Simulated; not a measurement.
What does this script print? It uses the DFT code, driven from Python.

The script, `li_random_alloy.py`:
```python
"""Random Li-Rh cells of 8 mixed sites, after relaxing atoms and volume at fixed cell shape."""

from collections import Counter
import warnings

import dft
import numpy as np
import pandas as pd

FUNCTIONAL = "pbe"
CUTOFF_EV = 500
K_SPACING = 0.14
FILLING = "cold"
SMEARING_WIDTH = 0.1


def bcc(first, a):
    return (
        dft.Lattice.bcc(a)
        .space_group(229)
        .atom(first, (0, 0, 0))
        .primitive()
    )

A_FIRST, A_LAST = 3.51, 3.01


def run_phase(name, crystal):
    calc = (
        crystal.calculation()
        .functional(FUNCTIONAL)
        .basis(CUTOFF_EV)
        .kpoints(spacing=K_SPACING)
        .occupations(FILLING, width=SMEARING_WIDTH)
        .band_table()
    )
    calc = calc.relax(force_tolerance=0.01, fix_cell=["shape"])
    return calc.run()


def volume_per_atom(outcome):
    return abs(np.linalg.det(outcome.lattice.cell_ang)) / len(outcome.lattice.sites)


def counts(outcome):
    return Counter(site.symbol for site in outcome.lattice.sites)


def main() -> None:
    warnings.simplefilter("ignore", dft.DeckWarning)

    phases = {"Li": bcc("Li", A_FIRST), "Rh": bcc("Rh", A_LAST)}
    for k in [2]:
        a = A_FIRST + (A_LAST - A_FIRST) * k / 8
        supercell = bcc("Li", a).supercell(2).resolved()
        for seed in [75]:
            drawn = supercell.site_disorder().occupy("Li", Li=8 - k, Rh=k).random(seed=seed)
            phases[f"Li{8 - k}Rh{k} seed {seed}"] = drawn.crystal

    done = {}
    for name, crystal in phases.items():
        done[name] = run_phase(name, crystal)
        print(f"{name}: {done[name].report['energy_sigma0_ev']:.4f} eV, {len(done[name].lattice.sites)} atoms")

    # x is the share of the second element on the mixed sites; both end members stand on this same lattice
    x = {name: counts(o)["Rh"] / (counts(o)["Li"] + counts(o)["Rh"]) for name, o in done.items()}
    first, last = min(x, key=x.get), max(x, key=x.get)
    energy = {name: o.report["energy_sigma0_ev"] / len(o.lattice.sites) for name, o in done.items()}
    volume = {name: volume_per_atom(o) for name, o in done.items()}
    rows = []
    for name in sorted(done, key=x.get):
        line = lambda table: (1 - x[name]) * table[first] + x[name] * table[last]
        rows.append((name, x[name], 1000 * (energy[name] - line(energy)), volume[name], 100 * (volume[name] / line(volume) - 1)))
    print(pd.DataFrame(rows, columns=["cell", "x(Rh)", "E_mix (meV/atom)", "V (A^3/atom)", "excess V (%)"]).round(4).to_string(index=False))


if __name__ == "__main__":
    main()
```

```console
$ python li_random_alloy.py
Li: -204.6857 eV, 1 atoms
Rh: -6402.5327 eV, 1 atoms
Li6Rh2 seed 75: -14034.5958 eV, 8 atoms
          cell  x(Rh)  E_mix (meV/atom)  V (A^3/atom)  excess V (%)
            Li   0.00            0.0000       20.2028        0.0000
Li6Rh2 seed 75   0.25         -177.0034       14.0511      -25.1272
            Rh   1.00            0.0000       14.4581        0.0000
```

Reading the output:
- Absolute energies stand on the zero of these potentials, so only differences at equal settings mean something.
- No spin polarisation was allowed.
- Atoms and volume are relaxed with the cell's shape held, which in cells of lower than cubic symmetry can hide stresses and shift volumes.
- Cells of eight mixed sites are far from the random limit, and both end members stand on the same lattice, which need not be their own. Differences under 10 to 15 meV an atom lie within the error of mesh and functional.
- The cells are prototypes set up for this calculation and needn't exist.
- Finished in 8.5 min on 1 thread of Arm Neoverse N1, with other jobs on the host, peak memory 0.96 GiB.
